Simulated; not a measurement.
# Sc2Al: from a guess to a relaxed structure, part 2 of 2

Where does this trial cell of Sc2Al go when cell and atoms are let free?

DFT PBE, scalar-relativistic, plane waves, PAW. Earlier steps stand in the parts before.

**4. Spin check on a coarse mesh**

File input.yaml:

```yaml
crystal:
  lattice:
    - [3.2304318705, 0.0, 0.0]
    - [-1.6152159352, 2.797636065, 0.0]
    - [0.0, 0.0, 14.6921787478]
  atoms:
    - { symbol: Sc, position: [0.3333333333, 0.6666666667, 0.821118867], spin: 1.0 }
    - { symbol: Sc, position: [0.3333333333, 0.6666666667, 0.178881133], spin: 1.0 }
    - { symbol: Sc, position: [0.3333333333, 0.6666666667, 0.5], spin: 1.0 }
    - { symbol: Sc, position: [0.6666666667, 0.3333333333, 0.0], spin: 1.0 }
    - { symbol: Al, position: [0.6666666667, 0.3333333333, 0.3401898203] }
    - { symbol: Al, position: [0.6666666667, 0.3333333333, 0.6598101797] }
basis:
  ecutwfc: 420
kpoints:
  mp_grid: { grid: [6, 6, 2] }
hamiltonian:
  xc: pbe
scf:
  occupations: { method: gaussian, width: 0.1 }
  lower_state_search: "off"
output:
  forces: true
  stress: true
  eigenvalues: true
  populations: true
magnetization:
  spin_polarized: true
```

Command:

```sh
dft run input.yaml --threads 1 --pin off --max-ram 2560MiB --backend cpu --events-out ev --progress --plain --runs-dir out
```

Standard output, cut to the lines that bear on the results:

```text
[...]
SCF converged after 19 iterations
Magnetization: 1.0972 μB (25.5486 up, 24.4514 down)
Absolute magnetization: 1.1056 μB (∫|ρ↑−ρ↓|, with the PAW one-centre terms)
Spin contamination: 0.0524 ħ² per cell (⟨S²⟩ above its minimum at these occupations)
[...]
       -0.000000      -0.003649       0.000000
        0.000000       0.000000       0.491587
  P = ⅓ Tr σ = 0.1614 GPa (1.614 kbar)
--- Band table (eV; the first three rows and the last of 28) ---
[...]
--- Löwdin populations: 6 sites ---
  site symbol       q [e]    m [muB]
     0     Sc     10.6366     0.1209
     1     Sc     10.6366     0.1209
     2     Sc     10.4092     0.3413
     3     Sc     10.8638     0.3179
     4     Al      3.4999     0.0441
     5     Al      3.4999     0.0441
  spilling = 0.009079 (of n_electrons = 50.000000)
```

Wall time 6.1 s (1 thread of AMD EPYC 9R45 (Zen 5), shared host); peak memory 0.46 GiB.

Per atom:

| atom | moment in the atom's sphere (μB) | Löwdin electrons |
| --- | --- | --- |
| Sc1 | 0.07 | 10.64 |
| Sc2 | 0.07 | 10.64 |
| Sc3 | 0.22 | 10.41 |
| Sc4 | 0.25 | 10.86 |
| Al5 | 0.02 | 3.50 |
| Al6 | 0.02 | 3.50 |

The Löwdin counts miss 0.45 of the 50 electrons, which the atomic orbitals do not span, so they are no charges.

The same cell is solved with trial moments on Sc. The largest site moment that stays is 0.25 μB and the cell's total 1.10 μB. The workflow keeps spin only above 0.25 μB on a site, so spin is kept from here on.

**5. Full relaxation**

The end of the coarse run is made exact in the group found at a tolerance of 0.06 Å and reduced to its primitive cell.

File input.yaml:

```yaml
crystal:
  lattice:
    - [3.2304318705, 0.0, 0.0]
    - [-1.6152159352, 2.797636065, 0.0]
    - [0.0, 0.0, 14.6921787478]
  atoms:
    - { symbol: Sc, position: [0.3333333333, 0.6666666667, 0.821118867] }
    - { symbol: Sc, position: [0.3333333333, 0.6666666667, 0.178881133] }
    - { symbol: Sc, position: [0.3333333333, 0.6666666667, 0.5], spin: 0.24 }
    - { symbol: Sc, position: [0.6666666667, 0.3333333333, 0.0], spin: 0.28 }
    - { symbol: Al, position: [0.6666666667, 0.3333333333, 0.3401898203] }
    - { symbol: Al, position: [0.6666666667, 0.3333333333, 0.6598101797] }
basis:
  ecutwfc: 420
kpoints:
  mp_grid: { grid: [12, 12, 4] }
hamiltonian:
  xc: pbe
scf:
  occupations: { method: gaussian, width: 0.1 }
output:
  forces: true
  stress: true
  eigenvalues: true
  populations: true
magnetization:
  spin_polarized: true
relax:
  adjacent_minimum: "off"
  f_tol: 0.01
  max_steps: 80
  cell: { stress_tol: 0.05 }
```

Command:

```sh
dft run input.yaml --threads 1 --pin off --max-ram 2560MiB --backend cpu --events-out ev --progress --plain --runs-dir out
```

Standard output:

```text
Warning: RAYON_NUM_THREADS=1 ignored (pool sized by the plan → 1); use --threads N
Engine: dft, x86_64-unknown-linux-gnu
Pseudopotentials: kind: paw
Pseudopotential: Sc, paw, valence charge 11, recommended cutoff 420 eV (normal), Sc.paw
Pseudopotential: Al, paw, valence charge 3, recommended cutoff 420 eV (normal), Al.paw
Functional definition: PBE
  parameter kappa = 0.804
  parameter beta = 0.06672455060314922
  exchange = pbe_x(kappa = kappa, mu = beta*pi^2/3)
  correlation = pbe_c(beta = beta)
Crystal: 6 atoms, lattice volume = 132.782 Å³
Basis set: ecut = 420 eV, 2617 PW (Γ), exchange–correlation on 48×48×200 points (8 copies of the dense FFT grid, shifted against one another)
Bands: 32, of which v1, the nominal top of the filled ones, is band 25 counted from 1 (24 counted from 0)
Symmetry: 12 space group operations
Space group: P-6m2 (ITA 187), of the structure as read, at distance tolerance 5.1e-5 Å
Magnetic group: BNS 187.209 (UNI 1439), of the structure as read, at distance tolerance 5.1e-5 Å
k-points: 57 of 576 (time reversal used)
Non-local potential: Sc, projectors of the file, l = 0: 3, l = 1: 2, l = 2: 3, l = 3: 1
Non-local potential: Al, projectors of the file, l = 0: 2, l = 1: 2, l = 2: 1
PAW form: soft (Blöchl's): semilocal exchange-correlation on the pseudo side does not see the compensation charge
PAW one-centre angular grid: Sc, 590 points (default); XC on 64 Gauss nodes
PAW one-centre angular grid: Al, 110 points (default); XC on 64 Gauss nodes
Initial density: superposition of atomic densities (chi_scale 0.1, normalization cell)
Starting moments: Σ|m| = 0.52 μB on 2 of 6 sites
Initial wavefunctions: pseudopotential atomic-orbital guess
Functional: x = pbe(κ = 0.804, μ = 0.2195149727645171), c = pbe(β = 0.06672455060314922)
SCF iter   1: F=—  HF=-9619.320760 eV  |F-HF|=—  |Δ(HF+E_count)|=         —  Δρ=1.45e-2 (↑1.45e-2 ↓1.13e-2)  dr2=1.65e0  dr2_m=1.74e-2  M=0.363 μB ∫|m|=0.374 μB  β_m=0.30  ethr=3.10e-3  ⟨swp⟩=5.6  Hψ=15432  notcnv=0
Mixer restart at iter 1: flushing history
preconditioner: auto → Kerker (q_TF=auto, 2.318 Å⁻¹)  [metal: Δε(μ)=0.001 eV  Ē_g=3.259 eV  σ=0.100 eV  W_gap=0.00  n_scr=28 (ndim 8)  ℏωp=13.7 eV  f_vac=0.000  D(μ)=7.75/eV (n_scr^D=80)]
spin=Collinear: Kerker preconditioning applied to the charge; magnetization (m = ρ↑ − ρ↓) channel mixes plain (no charge-response kernel on spin).
SCF iter   2: F=—  HF=-9619.123804 eV  |F-HF|=—  |Δ(HF+E_count)|=   1.97e-1  Δρ=1.04e-2 (↑1.04e-2 ↓8.64e-3)  dr2=1.01e0  dr2_m=9.07e-3  M=0.375 μB ∫|m|=0.384 μB  β_m=0.65  ethr=3.10e-3  ⟨swp⟩=2.0  Hψ=5147  notcnv=0  defer=109
SCF iter   3: F=—  HF=-9618.977290 eV  |F-HF|=—  |Δ(HF+E_count)|=   1.47e-1  Δρ=2.18e-3 (↑2.16e-3 ↓2.18e-3)  dr2=9.91e-2  dr2_m=3.40e-4  M=0.448 μB ∫|m|=0.451 μB  β_m=0.78  ethr=2.01e-3  ⟨swp⟩=2.0  Hψ=4860  notcnv=0  defer=109
SCF iter   4: F=—  HF=-9618.973094 eV  |F-HF|=—  |Δ(HF+E_count)|=         —  Δρ=1.22e-3 (↑1.15e-3 ↓1.22e-3)  dr2=8.80e-3  dr2_m=2.67e-4  M=0.499 μB ∫|m|=0.502 μB  β_m=0.78  ethr=1.98e-4  ⟨swp⟩=2.0  Hψ=4774  notcnv=0  defer=105
SCF iter   5: F=—  HF=-9618.973223 eV  |F-HF|=—  |Δ(HF+E_count)|=   1.29e-4  Δρ=7.23e-4 (↑5.99e-4 ↓7.23e-4)  dr2=8.92e-4  dr2_m=3.90e-4  M=0.566 μB ∫|m|=0.570 μB  β_m=0.89  ethr=1.76e-5  ⟨swp⟩=2.0  Hψ=4785  notcnv=0  defer=105
SCF iter   6: F=—  HF=-9618.975347 eV  |F-HF|=—  |Δ(HF+E_count)|=   2.12e-3  Δρ=6.96e-4 (↑4.50e-4 ↓6.96e-4)  dr2=1.35e-3  dr2_m=3.38e-4  M=0.655 μB ∫|m|=0.660 μB  β_m=0.94  ethr=1.78e-6  ⟨swp⟩=2.7  Hψ=6486  notcnv=0  defer=103
SCF iter   7: F=—  HF=-9618.976744 eV  |F-HF|=—  |Δ(HF+E_count)|=   1.40e-3  Δρ=5.43e-4 (↑5.33e-4 ↓5.43e-4)  dr2=3.50e-3  dr2_m=2.86e-4  M=0.726 μB ∫|m|=0.732 μB  β_m=0.58  ethr=1.78e-6  ⟨swp⟩=2.1  Hψ=5084  notcnv=0  defer=103
SCF iter   8: F=—  HF=-9618.978286 eV  |F-HF|=—  |Δ(HF+E_count)|=   1.54e-3  Δρ=3.47e-4 (↑3.47e-4 ↓3.43e-4)  dr2=3.11e-3  dr2_m=9.25e-5  M=0.819 μB ∫|m|=0.827 μB  β_m=0.99  ethr=1.78e-6  ⟨swp⟩=2.0  Hψ=5463  notcnv=0  defer=103
SCF iter   9: F=—  HF=-9618.979020 eV  |F-HF|=—  |Δ(HF+E_count)|=   7.34e-4  Δρ=1.31e-4 (↑1.31e-4 ↓7.25e-5)  dr2=6.20e-4  dr2_m=3.01e-6  M=0.890 μB ∫|m|=0.901 μB  β_m=0.99  ethr=1.78e-6  ⟨swp⟩=2.0  Hψ=6004  notcnv=0  defer=101
SCF iter  10: F=—  HF=-9618.979022 eV  |F-HF|=—  |Δ(HF+E_count)|=   1.78e-6  Δρ=5.39e-5 (↑3.88e-5 ↓5.39e-5)  dr2=1.14e-5  dr2_m=1.07e-6  M=0.899 μB ∫|m|=0.910 μB  β_m=0.97  ethr=1.24e-6  ⟨swp⟩=1.4  Hψ=3798  notcnv=0  defer=101
SCF iter  11: F=—  HF=-9618.978996 eV  |F-HF|=—  |Δ(HF+E_count)|=   2.63e-5  Δρ=3.00e-5 (↑1.88e-5 ↓3.00e-5)  dr2=4.30e-6  dr2_m=5.68e-7  M=0.894 μB ∫|m|=0.905 μB  β_m=0.98  ethr=2.27e-8  ⟨swp⟩=2.0  Hψ=6345  notcnv=0  defer=101
SCF iter  12: F=—  HF=-9618.978998 eV  |F-HF|=—  |Δ(HF+E_count)|=   2.16e-6  Δρ=2.25e-5 (↑2.25e-5 ↓1.43e-5)  dr2=4.80e-6  dr2_m=3.18e-7  M=0.895 μB ∫|m|=0.906 μB  β_m=0.98  ethr=8.59e-9  ⟨swp⟩=2.0  Hψ=4465  notcnv=0  defer=101
SCF iter  13: F=—  HF=-9618.978999 eV  |F-HF|=—  |Δ(HF+E_count)|=   1.35e-6  Δρ=6.58e-6 (↑6.43e-6 ↓6.58e-6)  dr2=7.39e-7  dr2_m=3.06e-8  M=0.893 μB ∫|m|=0.904 μB  β_m=0.99  ethr=8.59e-9  ⟨swp⟩=2.0  Hψ=5050  notcnv=0  defer=101
SCF iter  14: F=—  HF=-9618.978999 eV  |F-HF|=—  |Δ(HF+E_count)|=   1.41e-7  Δρ=3.50e-6 (↑3.28e-6 ↓3.50e-6)  dr2=8.50e-8  dr2_m=1.03e-8  M=0.893 μB ∫|m|=0.904 μB  β_m=1.00  ethr=1.48e-9  ⟨swp⟩=2.0  Hψ=4479  notcnv=0  defer=101
SCF iter  15: F=—  HF=-9618.978999 eV  |F-HF|=—  |Δ(HF+E_count)|=   4.53e-8  Δρ=1.57e-6 (↑1.40e-6 ↓1.57e-6)  dr2=4.02e-8  dr2_m=9.34e-10  M=0.893 μB ∫|m|=0.904 μB  β_m=0.85  ethr=1.70e-10  ⟨swp⟩=2.0  Hψ=5008  notcnv=0  defer=101
iter 16 did not close the SCF: its close was put off until two iterations running show no level that it waits for move by more than its bar (scf_convergence_deferred on its scf_iter line)
SCF iter  16: F=-9618.978999 eV  HF=-9618.978999 eV  |F-HF|=8.62e-10  |Δ(HF+E_count)|=  6.28e-10  Δρ=4.13e-7 (↑1.79e-7 ↓4.13e-7)  dr2=1.30e-9  dr2_m=7.53e-11  M=0.893 μB ∫|m|=0.904 μB  β_m=0.89  ethr=8.05e-11  ⟨swp⟩=4.1  Hψ=10330  notcnv=0
iter 17 did not close the SCF: its close was put off until two iterations running show no level that it waits for move by more than its bar (scf_convergence_deferred on its scf_iter line)
SCF iter  17: F=-9618.978999 eV  HF=-9618.978999 eV  |F-HF|=3.82e-11  |Δ(HF+E_count)|=  4.51e-10  Δρ=1.45e-7 (↑1.45e-7 ↓1.31e-7)  dr2=2.36e-11  dr2_m=2.09e-11  M=0.893 μB ∫|m|=0.904 μB  β_m=0.94  ethr=2.59e-12  ⟨swp⟩=1.0  Hψ=8729  notcnv=0
SCF iter  18: F=-9618.978999 eV  HF=-9618.978999 eV  |F-HF|=1.64e-11  |Δ(HF+E_count)|=  1.18e-10  Δρ=1.01e-7 (↑5.26e-8 ↓1.01e-7)  dr2=2.97e-11  dr2_m=6.27e-12  M=0.893 μB ∫|m|=0.904 μB  ethr=1.00e-12  ⟨swp⟩=1.0  Hψ=8653  notcnv=0
SCF 1 converged in 18 iterations: F = -9618.978999 eV  dr2 = 2.97e-11
relax step   1: F+E_penalty+E_count = -9618.97899925 eV  Δ(F+E_penalty+E_count) = +0.000e0 eV  max|allowed force component| = 6.812e-2 eV/Å  Δτ_max = 0.0000 Å  P = +0.102 GPa  Ω = 132.782 Å³  (18 SCF iters, dr2 threshold 1.00e-7 eV, accepted)
[... 22 lines left out ...]
relax step   2: F+E_penalty+E_count = -9618.98046584 eV  Δ(F+E_penalty+E_count) = -1.467e-3 eV  max|allowed force component| = 3.153e-2 eV/Å  Δτ_max = 0.0248 Å  P = -0.072 GPa  Ω = 133.124 Å³  energy of the carried Pulay correction = -6.846e-5 eV  (13 SCF iters, dr2 threshold 4.89e-7 eV, accepted)
[... 19 lines left out ...]
relax step   3: F+E_penalty+E_count = -9618.98082697 eV  Δ(F+E_penalty+E_count) = -3.611e-4 eV  max|allowed force component| = 6.400e-4 eV/Å  Δτ_max = 0.0081 Å  P = -0.004 GPa  Ω = 132.963 Å³  energy of the carried Pulay correction = -3.641e-5 eV  (13 SCF iters, dr2 threshold 6.50e-8 eV, accepted)
[... 14 lines left out ...]
relax step   4: F+E_penalty+E_count = -9618.98087118 eV  Δ(F+E_penalty+E_count) = -4.421e-5 eV  max|allowed force component| = 6.146e-4 eV/Å  Δτ_max = 0.0000 Å  P = -0.004 GPa  Ω = 132.963 Å³  stress off target by 6.21e-3 GPa  SCF on the basis re-selected at this cell (its energy is not comparable with the rows above)  (9 SCF iters)
basis re-selected at this cell: Δ(F+E_penalty+E_count) = -4.421e-5 eV, ΔP = +0.000 GPa vs the last step (what re-selecting the basis moved, of the pressure what is left beyond the Pulay correction that the steps carried, after the strain that the cell walked since its last selection, with what the two solves' SCF thresholds leave and, on support functions, any second-order correction that the steps lacked; it is no measure of the basis error at this ecutwfc). This SCF's stress stands 6.21e-3 GPa from its target on what of the cell is left free (relax.cell.stress_tol is 5.00e-2 GPa) and its largest allowed force component is 6.15e-4 eV/Å (relax.f_tol is 1.00e-2 eV/Å): within both
SCF converged after 9 iterations
Magnetization: 0.9151 μB (25.4576 up, 24.5424 down)
Absolute magnetization: 0.9271 μB (∫|ρ↑−ρ↓|, with the PAW one-centre terms)
Spin contamination: 0.0675 ħ² per cell (⟨S²⟩ above its minimum at these occupations)
Per-site moments (μB) at R_I (Å): [(0.049209083602073156, 1.2419640133822138), (0.04920908360207358, 1.2419640133822145), (0.1760836613611346, 1.2385075115256905), (0.25005107353565864, 1.3307541089292838), (0.007542847355499254, 1.2385075115256905), (0.007542847355499361, 1.2385075115256912)]
Free energy (F): -9618.980871 eV
Harris-Foulkes:  -9618.980871 eV  (|F-HF|=3.64e-12)
Internal energy: -9618.944554 eV  (E = F + TS)
E sigma→0 (E₀):  -9618.962712 eV
Entropy (-TS):   -0.036317 eV (-6.053 meV/atom)
Fermi energy:    8.609758 eV
--- Per-component energies (eV) ---
  E_band       = -671.741162
  E_kinetic    = 1085.783513
  E_local      = -4281.176600  (includes V_loc(G=0)·N_el)
  E_nonlocal   = 353.275824
  E_hartree    = 1607.117849
  E_xc         = -495.256604
  E_vxc        = -572.462855  (∫ρ·V_xc dr)
  E_paw        = -4756.560973  (= ΣΔE_a)
  E_vpaw       = -471.396716  (= ΣTr[D̂ρ^β])
  E_aug_tail   = 0.000035  (compensation charges beyond the density's cutoff)
  E_ewald      = -3132.127598
  E_smearing   = -0.036317  (= −TS)
  E_closure    = 0.000000  (closes the sum)
  Σ components = -9618.980871   (vs F -9618.980871, Δ=0.00e0)
--- Forces (eV/Å), atoms counted from 1 ---
  atom   1  Sc     0.00000000     0.00000000     0.00015745
  atom   2  Sc     0.00000000     0.00000000    -0.00015745
  atom   3  Sc    -0.00000000    -0.00000000    -0.00000000
  atom   4  Sc    -0.00000000    -0.00000000    -0.00000000
  atom   5  Al     0.00000000    -0.00000000     0.00061456
  atom   6  Al     0.00000000     0.00000000    -0.00061456
  max |Σ_I F_I| component: 6.39e-17 eV/Å
--- Stress (GPa, compression-positive) ---
       -0.002329       0.000000       0.000000
        0.000000      -0.002329       0.000000
        0.000000       0.000000      -0.006215
  P = ⅓ Tr σ = -0.0036 GPa (-0.036 kbar)
--- Band table (eV; the first three rows and the last of 114) ---
  k-point 0 ↑: bands = ["-40.7887", "-40.7838", "-40.7470", "-40.7327", "-19.5427", "-19.4123", "-19.4071", "-19.2578", "-19.2578", "-19.2476", "-19.2476", "-19.2381", "-19.1890", "-19.1890", "-19.1827", "-19.1827", "0.9863", "1.4791", "3.6493", "5.0103", "5.1475", "6.9126", "8.0766", "8.9670", "9.2149", "9.8613", "10.1532", "10.1532", "10.2431", "10.2431", "10.2987", "10.2987"]
[... 3 lines left out ...]
--- Relaxed structure (3 steps of the walk, 3 accepted, 1 SCFs on fresh bases) ---
  F+E_penalty+E_count = -9618.98087118 eV   max|allowed force component| = 6.146e-4 eV/Å   (the final SCF, on the basis selected at the relaxed cell)
  cell:  # Å, volume = 132.9635 Å³
    - [3.226070567101294, -2.882851734434158e-11, 5.081327197547796e-36]
    - [-1.6130352835256807, 2.793859065525405, 7.59755229800431e-37]
    - [2.3110150734122745e-35, 1.733261305059206e-35, 14.752107629256496]
  atoms:
    - { symbol: Sc, position: [0.33333333333333326, 0.6666666666666665, 0.8199844069927118] }
    - { symbol: Sc, position: [0.33333333333333326, 0.6666666666666665, 0.18001559300728784] }
    - { symbol: Sc, position: [0.33333333333333326, 0.6666666666666665, 0.49999999999999983] }
    - { symbol: Sc, position: [0.6666666666666665, 0.33333333333333326, -2.4598170929274233e-21] }
    - { symbol: Al, position: [0.6666666666666665, 0.33333333333333326, 0.34036958618729346] }
    - { symbol: Al, position: [0.6666666666666665, 0.33333333333333326, 0.6596304138127063] }
--- Löwdin populations: 6 sites ---
  site symbol       q [e]    m [muB]
     0     Sc     10.6441     0.0859
     1     Sc     10.6441     0.0859
     2     Sc     10.4166     0.2753
     3     Sc     10.8555     0.3170
     4     Al      3.4939     0.0284
     5     Al      3.4939     0.0284
  spilling = 0.009038 (of n_electrons = 50.000000)
```

Wall time 75 s (1 thread of AMD EPYC 9R45 (Zen 5), shared host); peak memory 0.72 GiB.

Step by step:

```csv
step,E - E(step 1) (eV/cell),largest force component (eV/Å),pressure (GPa),volume (Å³)
1,0.0000,0.0681,0.10,132.78
2,-0.0015,0.0315,-0.07,133.12
3,-0.0018,0.0006,0.00,132.96
4,-0.0019,0.0006,0.00,132.96
```

Step 1 is the start. Step 4 repeats the geometry before it on a plane-wave basis chosen anew for that cell, so its energy need not be comparable with the rows above.

|  | before | after | change |
| --- | --- | --- | --- |
| a (Å) | 3.230 | 3.226 | -0.1 % |
| b (Å) | 3.230 | 3.226 | -0.1 % |
| c (Å) | 14.692 | 14.752 | +0.4 % |
| volume (Å³/atom) | 22.13 | 22.16 | +0.1 % |
| shortest distance (Å) | 2.999 | 3.002 | +0.1 % |
| space group (0.01 Å) | P-6m2 | P-6m2 | same |

Forces and stress were held to the start's 12 operations: a distortion of lower symmetry was not tested.

By site:

| atom | moment in the atom's sphere (μB) | Löwdin electrons |
| --- | --- | --- |
| Sc1 | 0.05 | 10.64 |
| Sc2 | 0.05 | 10.64 |
| Sc3 | 0.18 | 10.42 |
| Sc4 | 0.25 | 10.86 |
| Al5 | 0.01 | 3.49 |
| Al6 | 0.01 | 3.49 |

The Löwdin counts miss 0.45 of the 50 electrons, which the atomic orbitals do not span, so they are no charges.

**6. What came out**

This closing draws on all 2 parts. Changes of volume or cell count from the first structure of part 1.

| quantity | value |
| --- | --- |
| symmetry at the end (tolerance 0.05 Å) | space group P-6m2 (No. 187) |
| conventional cell | a = 3.226 Å, b = 3.226 Å, c = 14.752 Å, α = 90.00°, β = 90.00°, γ = 120.00° |
| volume | 22.16 Å³/atom |
| energy over the elements | -0.12 eV/atom |
| gap on the mesh | none (metal) |
| total moment | 0.92 μB/cell |

What this shows: The space group P-6m2 (No. 187) is kept, and the volume per atom grows by 26.6 % from the first guess. It lies below the elements, which doesn't yet make it stable: competing phases were not computed in this session. No finished test with a distortion of lower symmetry is shown, so the end may be a saddle point. Other magnetic orders were not searched.
